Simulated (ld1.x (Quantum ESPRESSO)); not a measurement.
# Potentials for Pm that differ in a few settings

One potential is built and tested. Then a few of its settings are changed, to learn what that costs or gains.

Program: ld1.x (Quantum ESPRESSO) 7.5. Reference atom: PBE, fully relativistic, spherical and spin-unpolarised. All values are calculated.

## 1. Settings

The settings as typed:

```
element                 : promethium (Pm, Z = 61)
type                    : ultrasoft
frozen core             : [Kr] 4d10
valence charge          : 15
reference configuration : 4f5 5s2 5p6 5d0 6s0 6p0 (charge +2)
partial waves           : 5s (bound): rcut 1.80, rcutus 2.00 bohr; 6s (bound, empty): rcut 1.80, rcutus 2.00 bohr; 5p (bound): rcut 2.15, rcutus 2.80 bohr; 6p (bound, empty): rcut 2.15, rcutus 2.80 bohr; 5d (bound, empty): rcut 2.05, rcutus 2.35 bohr; 5d channel at -0.2 Ry: rcut 2.05, rcutus 2.35 bohr; 4f (bound): rcut 0.80, rcutus 0.90 bohr; 4f channel at -0.5 Ry: rcut 0.80, rcutus 0.90 bohr
local potential         : all-electron potential smoothed inside 2.70 bohr (lloc = -1)
core correction         : a·sin(br)/r model core inside 0.72 bohr
augmentation charge     : PSQ, inside the norm-conserving radii
```

An earlier all-electron run gives the scale for the radii.

All-electron outer shells of the reference configuration (PBE, scalar-relativistic, ld1.x):

```csv
shell,level (eV),outermost node (bohr),outermost maximum (bohr)
4p,-249.72,0.31,0.58
4d,-135.80,0.29,0.60
5s,-55.05,0.70,1.29
5p,-35.77,0.75,1.46
4f,-15.19,–,0.64
5d,-13.60,0.86,2.07
6s,-13.59,1.71,3.28
6p,-9.72,2.02,3.96
```

## 2. Generation of the first potential

Pm.in reads:

```
 &input
   title='Pm', zed=61., rel=2, dft='PBE', iswitch=3,
   config='[Xe] 4f5 5d0 6s0 6p0', rel_dist='average',
   nld=7, rlderiv=3.05, eminld=-6.0, emaxld=5.0, deld=0.02
 /
 &inputp
   pseudotype=3, tm=.true., lloc=-1, rcloc=2.70,
   nlcc=.true., rcore=0.72,
   which_augfun='PSQ', rmatch_augfun_nc=.true.,
   file_pseudopw='Pm.UPF', file_wfcaegen='ae.wfc', file_wfcncgen='nc.wfc', file_beta='beta', file_chi='chi', file_wfcusgen='us.wfc'
 /
8
5S  1  0   2.00   0.00  1.80  2.00  0.0
6S  2  0   0.00   0.00  1.80  2.00  0.0
5P  2  1   6.00   0.00  2.15  2.80  0.0
6P  3  1   0.00   0.00  2.15  2.80  0.0
5D  3  2   0.00   0.00  2.05  2.35  0.0
5D  3  2   0.00  -0.20  2.05  2.35  0.0
4F  4  3   5.00   0.00  0.80  0.90  0.0
4F  4  3   0.00  -0.50  0.80  0.90  0.0
 &test
   configts(1)='4f5 5s2 5p6 5d0 6s0 6p0'
 /
```

Started as:

```bash
$ ld1.x < Pm.in > Pm.out
```

The output, Pm.out (without the banner and most projector matrices):

```text
     Program LD1 v.7.5
     --------------------------- All-electron run ----------------------------

     Pm
     dirac relativistic calculation

     atomic number is 61.00
     dft =PBE   lsd =0 sic =0 latt =0  beta=0.20 tr2=1.0E-14
     Exchange-correlation= PBE
                           (   1   4   3   4   0   0   0)
     mesh =1259 r(mesh) = 100.89962 a.u. xmin = -7.00 dx = 0.01250
     1 Ry =  13.60569312 eV, c = 137.03599908

     n l j   nl                  e(Ry)          e(Ha)          e(eV)
     Spin orbit split results
     1 0 0.5 1S 1( 2.00)     -3307.0246     -1653.5123    -44994.3619
     2 0 0.5 2S 1( 2.00)      -538.2300      -269.1150     -7322.9916
     2 1 0.5 2P 1( 2.00)      -509.7069      -254.8534     -6934.9152
     2 1 1.5 2P 1( 4.00)      -468.5288      -234.2644     -6374.6588
     3 0 0.5 3S 1( 2.00)      -118.1134       -59.0567     -1607.0145
     3 1 0.5 3P 1( 2.00)      -105.8937       -52.9469     -1440.7577
     3 1 1.5 3P 1( 4.00)       -97.6131       -48.8066     -1328.0944
     4 0 0.5 4S 1( 2.00)       -24.2504       -12.1252      -329.9432
     4 1 0.5 4P 1( 2.00)       -19.6027        -9.8014      -266.7089
     4 1 1.5 4P 1( 4.00)       -17.7965        -8.8982      -242.1334
     3 2 1.5 3D 1( 4.00)       -76.3941       -38.1970     -1039.3942
     3 2 2.5 3D 1( 6.00)       -74.5997       -37.2998     -1014.9801
     5 0 0.5 5S 1( 2.00)        -4.0407        -2.0203       -54.9761
     5 1 0.5 5P 1( 2.00)        -2.7981        -1.3990       -38.0700
     5 1 1.5 5P 1( 4.00)        -2.5554        -1.2777       -34.7675
     4 2 1.5 4D 1( 4.00)       -10.1578        -5.0789      -138.2038
     4 2 2.5 4D 1( 6.00)        -9.8369        -4.9184      -133.8374
     4 3 2.5 4F 1( 2.14)        -1.1352        -0.5676       -15.4455
     4 3 3.5 4F 1( 2.86)        -1.1004        -0.5502       -14.9710
     5 2 1.5 5D 1( 0.00)        -1.0110        -0.5055       -13.7560
     5 2 2.5 5D 1( 0.00)        -0.9915        -0.4958       -13.4902
     6 0 0.5 6S 1( 0.00)        -0.9985        -0.4992       -13.5849
     6 1 0.5 6P 1( 0.00)        -0.7384        -0.3692       -10.0471
     6 1 1.5 6P 1( 0.00)        -0.7041        -0.3520        -9.5797
     Averaged results
     1 0     1S 1( 2.00)     -3307.0246     -1653.5123    -44994.3619
     2 0     2S 1( 2.00)      -538.2300      -269.1150     -7322.9916
     2 1     2P 1( 6.00)      -482.2548      -241.1274     -6561.4109
     3 0     3S 1( 2.00)      -118.1134       -59.0567     -1607.0145
     3 1     3P 1( 6.00)      -100.3733       -50.1867     -1365.6489
     4 0     4S 1( 2.00)       -24.2504       -12.1252      -329.9432
     4 1     4P 1( 6.00)       -18.3986        -9.1993      -250.3252
     3 2     3D 1(10.00)       -75.3174       -37.6587     -1024.7457
     5 0     5S 1( 2.00)        -4.0407        -2.0203       -54.9761
     5 1     5P 1( 6.00)        -2.6363        -1.3181       -35.8683
     4 2     4D 1(10.00)        -9.9652        -4.9826      -135.5839
     4 3     4F 1( 5.00)        -1.1153        -0.5576       -15.1744
     5 2     5D 1( 0.00)        -0.9993        -0.4997       -13.5965
     6 0     6S 1( 0.00)        -0.9985        -0.4992       -13.5849
     6 1     6P 1( 0.00)        -0.7155        -0.3578        -9.7355

     final scf error:  9.4E-15 reached in  28 iterations

     Etot =  -20053.024999 Ry,  -10026.512499 Ha, -272835.304323 eV

     Ekin =   21686.317790 Ry,   10843.158895 Ha,  295057.384824 eV
     Encl =  -49010.516468 Ry,  -24505.258234 Ha, -666822.046864 eV
     Eh   =    7729.979569 Ry,    3864.989785 Ha,  105171.729863 eV
     Exc  =    -458.805890 Ry,    -229.402945 Ha,   -6242.372147 eV

     normalization and overlap integrals

     s(1S/1S) =  1.000000  <r> =   0.0232  <r2> =    0.0007  r(max) =   0.0148
     s(2S/2S) =  1.000000  <r> =   0.0984  <r2> =    0.0115  r(max) =   0.0843
     s(2P/2P) =  1.000000  <r> =   0.0824  <r2> =    0.0084  r(max) =   0.0640
     s(2P/2P) =  1.000000  <r> =   0.0890  <r2> =    0.0096  r(max) =   0.0690
     s(3S/3S) =  1.000000  <r> =   0.2601  <r2> =    0.0774  r(max) =   0.2379
     s(3P/3P) =  1.000000  <r> =   0.2498  <r2> =    0.0725  r(max) =   0.2263
     s(3P/3P) =  1.000000  <r> =   0.2624  <r2> =    0.0798  r(max) =   0.2379
     s(4S/4S) =  1.000000  <r> =   0.5929  <r2> =    0.3969  r(max) =   0.5497
     s(4P/4P) =  1.000000  <r> =   0.6082  <r2> =    0.4210  r(max) =   0.5566
     s(4P/4P) =  1.000000  <r> =   0.6367  <r2> =    0.4612  r(max) =   0.5852
     s(3D/3D) =  1.000000  <r> =   0.2339  <r2> =    0.0645  r(max) =   0.1900
     s(3D/3D) =  1.000000  <r> =   0.2378  <r2> =    0.0665  r(max) =   0.1924
     s(5S/5S) =  1.000000  <r> =   1.4392  <r2> =    2.3289  r(max) =   1.2861
     s(5P/5P) =  1.000000  <r> =   1.6191  <r2> =    2.9710  r(max) =   1.4214
     s(5P/5P) =  1.000000  <r> =   1.7078  <r2> =    3.3058  r(max) =   1.4943
     s(4D/4D) =  1.000000  <r> =   0.6826  <r2> =    0.5411  r(max) =   0.6000
     s(4D/4D) =  1.000000  <r> =   0.6929  <r2> =    0.5573  r(max) =   0.6075
     s(4F/4F) =  1.000000  <r> =   1.0269  <r2> =    1.4273  r(max) =   0.6307
     s(4F/4F) =  1.000000  <r> =   1.0432  <r2> =    1.4784  r(max) =   0.6387
     s(5D/5D) =  1.000000  <r> =   2.5484  <r2> =    7.5582  r(max) =   2.0424
     s(5D/5D) =  1.000000  <r> =   2.5927  <r2> =    7.8182  r(max) =   2.0681
     s(6S/6S) =  1.000000  <r> =   3.6111  <r2> =   14.5425  r(max) =   3.2842
     s(6P/6P) =  1.000000  <r> =   4.2569  <r2> =   20.2617  r(max) =   3.8637
     s(6P/6P) =  1.000000  <r> =   4.4282  <r2> =   21.9229  r(max) =   4.0113

     ------------------------ End of All-electron run ------------------------

     --------------------- Generating US pseudopotential ---------------------

      Generating local potential from pseudized AE potential:
      Matching radius rcloc =   2.7000

      Local pseudo, rcloc= 2.689 Estimated cut-off energy=     3.20 Ry

      Computing core charge for nlcc:

       r > 0.72 : true rho core
       r < 0.72 : rho core = a sin(br)/r    a=  62.79  b=   3.42

      Integrated core pseudo-charge :  20.11

     Fully relativistic calculation: |psi|^2

     Wfc 5S LC norm =  0.99976992 SC norm =  0.00023003 missing  0.00000005

     Wfc 6S LC norm =  0.99995889 SC norm =  0.00003859 missing  0.00000252

     Wfc 5P LC norm =  0.99981877 SC norm =  0.00018115 missing  0.00000008

     Wfc 5P LC norm =  0.99983642 SC norm =  0.00016322 missing  0.00000036

     Wfc 6P LC norm =  0.99996916 SC norm =  0.00003037 missing  0.00000047

     Wfc 6P LC norm =  0.99997088 SC norm =  0.00002534 missing  0.00000378

     Wfc 5D LC norm =  0.99992775 SC norm =  0.00007219 missing  0.00000006

     Wfc 5D LC norm =  0.99993025 SC norm =  0.00006612 missing  0.00000362

     Wfc 4F LC norm =  0.99959226 SC norm =  0.00040774 missing  0.00000000

     Wfc 4F LC norm =  0.99960042 SC norm =  0.00039931 missing  0.00000027
      Wfc-us  5S rcutus= 1.992  Estimated cut-off energy=    13.34 Ry
      Wfc-us  6S rcutus= 1.992  Estimated cut-off energy=    25.43 Ry
      Wfc-us  5P rcutus= 2.827  Estimated cut-off energy=    10.92 Ry
      Wfc-us  5P rcutus= 2.827  Estimated cut-off energy=    10.81 Ry
      Wfc-us  6P rcutus= 2.827  Estimated cut-off energy=    20.60 Ry
      Wfc-us  6P rcutus= 2.827  Estimated cut-off energy=    20.32 Ry
      Wfc-us  5D rcutus= 2.373  Estimated cut-off energy=    20.05 Ry
      Wfc-us  5D rcutus= 2.373  Estimated cut-off energy=    20.00 Ry
      Wfc-us  5D rcutus= 2.373  Estimated cut-off energy=    22.49 Ry
      Wfc-us  5D rcutus= 2.373  Estimated cut-off energy=    22.26 Ry
      Wfc-us  4F rcutus= 0.895  Estimated cut-off energy=   193.36 Ry
      Wfc-us  4F rcutus= 0.895  Estimated cut-off energy=   193.25 Ry
      Wfc-us  4F rcutus= 0.895  Estimated cut-off energy=   195.66 Ry
      Wfc-us  4F rcutus= 0.895  Estimated cut-off energy=   195.39 Ry

     Q pseudized with Bessel functions
     Expected ecutrho=     866.2771 due to l1=  3   l2=  3

     ------------------- End of pseudopotential generation -------------------

     [... the all-electron block is printed once more ...]


     Computing logarithmic derivative in   3.06607
     Computing logarithmic derivative in   3.06607
     Computing the partial wave expansion
     R is outside the sphere for l=    0 j= 0.50
     R is outside the sphere for l=    0 j= 0.50
     R is outside the sphere for l=    1 j= 0.50
     R is outside the sphere for l=    1 j= 0.50
     R is outside the sphere for l=    1 j= 1.50
     R is outside the sphere for l=    1 j= 1.50
     R is outside the sphere for l=    2 j= 1.50
     R is outside the sphere for l=    2 j= 1.50
     R is outside the sphere for l=    2 j= 2.50
     R is outside the sphere for l=    2 j= 2.50
     R is outside the sphere for l=    3 j= 2.50
     R is outside the sphere for l=    3 j= 2.50
     R is outside the sphere for l=    3 j= 3.50
     R is outside the sphere for l=    3 j= 3.50

     ---------------------- Testing the pseudopotential ----------------------

     Pm
     dirac relativistic calculation

     atomic number is 61.00   valence charge is 15.00
     dft =PBE   lsd =0 sic =0 latt =0  beta=0.20 tr2=1.0E-14
     mesh =1259 r(mesh) = 100.89962 xmin = -7.00 dx = 0.01250

     n l  j  nl             e AE (Ry)       e PS (Ry)    De AE-PS (Ry)
     4 3 2.5 4F   1( 2.14)       -1.13522       -1.13522        0.00000
     4 3 3.5 4F   1( 2.86)       -1.10035       -1.10035        0.00000
     1 0 0.5 5S   1( 2.00)       -4.04067       -4.04067       -0.00000
     2 1 0.5 5P   1( 2.00)       -2.79809       -2.79809       -0.00000
     2 1 1.5 5P   1( 4.00)       -2.55536       -2.55536        0.00000
     3 2 1.5 5D   1( 0.00)       -1.01104       -1.01104       -0.00000
     3 2 2.5 5D   1( 0.00)       -0.99151       -0.99152        0.00000
     2 0 0.5 6S   1( 0.00)       -0.99847       -0.99847        0.00000
     3 1 0.5 6P   1( 0.00)       -0.73845       -0.73845       -0.00000
     3 1 1.5 6P   1( 0.00)       -0.70410       -0.70410       -0.00000

     eps = 8.4E-15  iter =  3

     Etot =  -20053.024999 Ry,  -10026.512499 Ha, -272835.304323 eV
     Etotps =  -193.898483 Ry,     -96.949241 Ha,   -2638.123252 eV

     Ekin =      99.730506 Ry,      49.865253 Ha,    1356.902655 eV
     Encl =    -257.541023 Ry,    -128.770512 Ha,   -3504.024126 eV
     Ehrt =     109.080585 Ry,      54.540293 Ha,    1484.116971 eV
     Ecxc =     -81.466636 Ry,     -40.733318 Ha,   -1108.410045 eV
     (Ecc =     -58.145041 Ry,     -29.072521 Ha,    -791.103588 eV)
     Epseu=     -63.701915 Ry,     -31.850958 Ha,    -866.708708 eV

     ---------------------- End of pseudopotential test ----------------------
```

Wall time 4.2 s (1 thread, shared host). (Generation and the later configuration tests together.)

## 3. Testing the new file in other configurations

Pm.test.in reads:

```
 &input
   title='Pm', zed=61., rel=2, dft='PBE', iswitch=2,
   config='[Xe] 4f5 5d0 6s0 6p0', rel_dist='average'
 /
 &test
   file_pseudo='Pm.UPF', nconf=8,
   configts(1)='4f5 5s2 5p6 5d0 6s0 6p0',
   configts(2)='4f5 5s2 5p6 5d0 6s2 6p0',
   configts(3)='4f5 5s2 5p6 5d0 6s1 6p0',
   configts(4)='4f4 5s2 5p6 5d0 6s0 6p0',
   configts(5)='4f5 5s2 5p6 5d1 6s1 6p0',
   configts(6)='4f5 5s2 5p6 5d0 6s0 6p2',
   configts(7)='4f3 5s2 5p6 5d0 6s0 6p0',
   configts(8)='4f4 5s2 5p6 5d0 6s2 6p0'
 /
```

Started as:

```bash
$ ld1.x < Pm.test.in > Pm.test.out
```

Pm.test.out, the pseudopotential blocks, each with the warnings that came before it:

```text
     ---------------------- Testing the pseudopotential ----------------------

     Pm
     dirac relativistic calculation

     atomic number is 61.00   valence charge is 15.00
     dft =PBE   lsd =0 sic =0 latt =0  beta=0.20 tr2=1.0E-14
     mesh =1259 r(mesh) = 100.89962 xmin = -7.00 dx = 0.01250

     n l  j  nl             e AE (Ry)       e PS (Ry)    De AE-PS (Ry)
     4 3 2.5 4F   1( 2.14)       -1.13522       -1.13522        0.00000
     4 3 3.5 4F   1( 2.86)       -1.10035       -1.10035        0.00000
     1 0 0.5 5S   1( 2.00)       -4.04067       -4.04067       -0.00000
     2 1 0.5 5P   1( 2.00)       -2.79809       -2.79809       -0.00000
     2 1 1.5 5P   1( 4.00)       -2.55536       -2.55536        0.00000
     3 2 1.5 5D   1( 0.00)       -1.01104       -1.01104       -0.00000
     3 2 2.5 5D   1( 0.00)       -0.99151       -0.99152        0.00000
     2 0 0.5 6S   1( 0.00)       -0.99847       -0.99847        0.00000
     3 1 0.5 6P   1( 0.00)       -0.73845       -0.73845       -0.00000
     3 1 1.5 6P   1( 0.00)       -0.70410       -0.70410       -0.00000

     eps = 8.5E-15  iter =  3

     Etot =  -20053.024999 Ry,  -10026.512499 Ha, -272835.304324 eV
     Etotps =  -193.898483 Ry,     -96.949241 Ha,   -2638.123252 eV

     Ekin =      99.730506 Ry,      49.865253 Ha,    1356.902655 eV
     Encl =    -257.541023 Ry,    -128.770512 Ha,   -3504.024126 eV
     Ehrt =     109.080585 Ry,      54.540293 Ha,    1484.116971 eV
     Ecxc =     -81.466636 Ry,     -40.733318 Ha,   -1108.410045 eV
     (Ecc =     -58.145041 Ry,     -29.072521 Ha,    -791.103588 eV)
     Epseu=     -63.701915 Ry,     -31.850958 Ha,    -866.708708 eV

     ---------------------- End of pseudopotential test ----------------------

     Warning: n=3, l=1 expected 1 nodes, found 2
     ---------------------- Testing the pseudopotential ----------------------

     Pm
     [...]
     n l  j  nl             e AE (Ry)       e PS (Ry)    De AE-PS (Ry)
     4 3 2.5 4F   1( 2.14)       -0.17759       -0.17540       -0.00219
     4 3 3.5 4F   1( 2.86)       -0.14312       -0.14089       -0.00222
     1 0 0.5 5S   1( 2.00)       -3.07301       -3.06891       -0.00410
     2 1 0.5 5P   1( 2.00)       -1.83413       -1.83087       -0.00326
     2 1 1.5 5P   1( 4.00)       -1.59408       -1.59070       -0.00338
     3 2 1.5 5D   1( 0.00)       -0.14027       -0.13944       -0.00084
     3 2 2.5 5D   1( 0.00)       -0.12757       -0.12681       -0.00076
     2 0 0.5 6S   1( 2.00)       -0.26035       -0.26024       -0.00011
     3 1 0.5 6P   1( 0.00)       -0.09889       -0.09889        0.00000
     3 1 1.5 6P   1( 0.00)       -0.08594       -0.08040       -0.00554  !

     eps = 2.0E-15  iter = 13

     Etot =  -20054.260813 Ry,  -10027.130407 Ha, -272852.118431 eV
     Etotps =  -195.133926 Ry,     -97.566963 Ha,   -2654.932315 eV
     dEtot_ae =      -1.235814 Ry
     dEtot_ps =      -1.235443 Ry,   Delta E=      -0.000371 Ry

     [...]
     ---------------------- End of pseudopotential test ----------------------

     ---------------------- Testing the pseudopotential ----------------------

     Pm
     [...]
     n l  j  nl             e AE (Ry)       e PS (Ry)    De AE-PS (Ry)
     4 3 2.5 4F   1( 2.14)       -0.61818       -0.61540       -0.00278
     4 3 3.5 4F   1( 2.86)       -0.58354       -0.58076       -0.00278
     1 0 0.5 5S   1( 2.00)       -3.51850       -3.51538       -0.00313
     2 1 0.5 5P   1( 2.00)       -2.27899       -2.27643       -0.00256
     2 1 1.5 5P   1( 4.00)       -2.03828       -2.03576       -0.00252
     3 2 1.5 5D   1( 0.00)       -0.54347       -0.54255       -0.00092
     3 2 2.5 5D   1( 0.00)       -0.52729       -0.52642       -0.00087
     2 0 0.5 6S   1( 1.00)       -0.61062       -0.61038       -0.00024
     3 1 0.5 6P   1( 0.00)       -0.40328       -0.50083        0.09755  !
     3 1 1.5 6P   1( 0.00)       -0.38105       -0.41980        0.03876  !

     eps = 8.4E-15  iter = 11

     Etot =  -20053.829053 Ry,  -10026.914527 Ha, -272846.244037 eV
     Etotps =  -194.702344 Ry,     -97.351172 Ha,   -2649.060341 eV
     dEtot_ae =      -0.804054 Ry
     dEtot_ps =      -0.803861 Ry,   Delta E=      -0.000193 Ry

     [...]
     ---------------------- End of pseudopotential test ----------------------

     Warning: n=1, l=0 expected 0 nodes, found 1
     Warning: n=2, l=1 expected 0 nodes, found 1
     Warning: n=4, l=3 expected 0 nodes, found 1
     ---------------------- Testing the pseudopotential ----------------------

     Pm
     [...]
     n l  j  nl             e AE (Ry)       e PS (Ry)    De AE-PS (Ry)
     4 3 2.5 4F   1( 1.71)       -2.34649       -2.46121        0.11473  !
     4 3 3.5 4F   1( 2.29)       -2.30754       -2.42064        0.11310  !
     1 0 0.5 5S   1( 2.00)       -5.08528       -5.10839        0.02312  !
     2 1 0.5 5P   1( 2.00)       -3.79000       -3.81122        0.02123  !
     2 1 1.5 5P   1( 4.00)       -3.52187       -3.53208        0.01021  !
     3 2 1.5 5D   1( 0.00)       -1.80125       -1.81492        0.01367  !
     3 2 2.5 5D   1( 0.00)       -1.77338       -1.78655        0.01317  !
     2 0 0.5 6S   1( 0.00)       -1.58990       -1.60427        0.01437  !
     3 1 0.5 6P   1( 0.00)       -1.25999       -1.00818       -0.25181  !
     3 1 1.5 6P   1( 0.00)       -1.20865       -1.22063        0.01197  !

     eps = 2.6E-16  iter =  9

     Etot =  -20051.324653 Ry,  -10025.662327 Ha, -272812.169940 eV
     Etotps =  -192.149542 Ry,     -96.074771 Ha,   -2614.327705 eV
     dEtot_ae =       1.700346 Ry
     dEtot_ps =       1.748940 Ry,   Delta E=      -0.048595 Ry

     [...]
     ---------------------- End of pseudopotential test ----------------------

     ---------------------- Testing the pseudopotential ----------------------

     Pm
     [...]
     n l  j  nl             e AE (Ry)       e PS (Ry)    De AE-PS (Ry)
     4 3 2.5 4F   1( 2.14)       -0.10113       -0.10089       -0.00023
     4 3 3.5 4F   1( 2.86)       -0.06683       -0.06646       -0.00037
     1 0 0.5 5S   1( 2.00)       -2.98918       -2.98260       -0.00658  !
     2 1 0.5 5P   1( 2.00)       -1.75437       -1.74898       -0.00539  !
     2 1 1.5 5P   1( 4.00)       -1.51661       -1.51058       -0.00603  !
     3 2 1.5 5D   1( 0.40)       -0.09540       -0.09451       -0.00089
     3 2 2.5 5D   1( 0.60)       -0.08469       -0.08395       -0.00074
     2 0 0.5 6S   1( 1.00)       -0.23205       -0.23250        0.00044
     3 1 0.5 6P   1( 0.00)       -0.08449       -0.08449        0.00000
     3 1 1.5 6P   1( 0.00)       -0.07392       -0.06978       -0.00415

     eps = 1.6E-15  iter = 14

     Etot =  -20054.124549 Ry,  -10027.062275 Ha, -272850.264465 eV
     Etotps =  -194.996631 Ry,     -97.498315 Ha,   -2653.064319 eV
     dEtot_ae =      -1.099550 Ry
     dEtot_ps =      -1.098148 Ry,   Delta E=      -0.001402 Ry

     [...]
     ---------------------- End of pseudopotential test ----------------------
```

3 tests gave no usable energy difference (4f5 5s2 5p6 5d0 6s0 6p2; 4f3 5s2 5p6 5d0 6s0 6p0; 4f4 5s2 5p6 5d0 6s2 6p0); the test run stopped with "negative rho".

The tests as a table, with energies relative to 4f5 5s2 5p6 5d0 6s0 6p0. A star marks tests that logged a warning.

```csv
valence configuration,charge,ΔE all-electron (eV),error AE − PS (meV)
4f5 5s2 5p6 5d0 6s2 6p0 *,0,-16.814,-5.0
4f5 5s2 5p6 5d0 6s1 6p0,+1,-10.940,-2.6
4f4 5s2 5p6 5d0 6s0 6p0 *,+3,23.134,-661
4f5 5s2 5p6 5d1 6s1 6p0,0,-14.960,-19
```

[end of part 1 of 2]
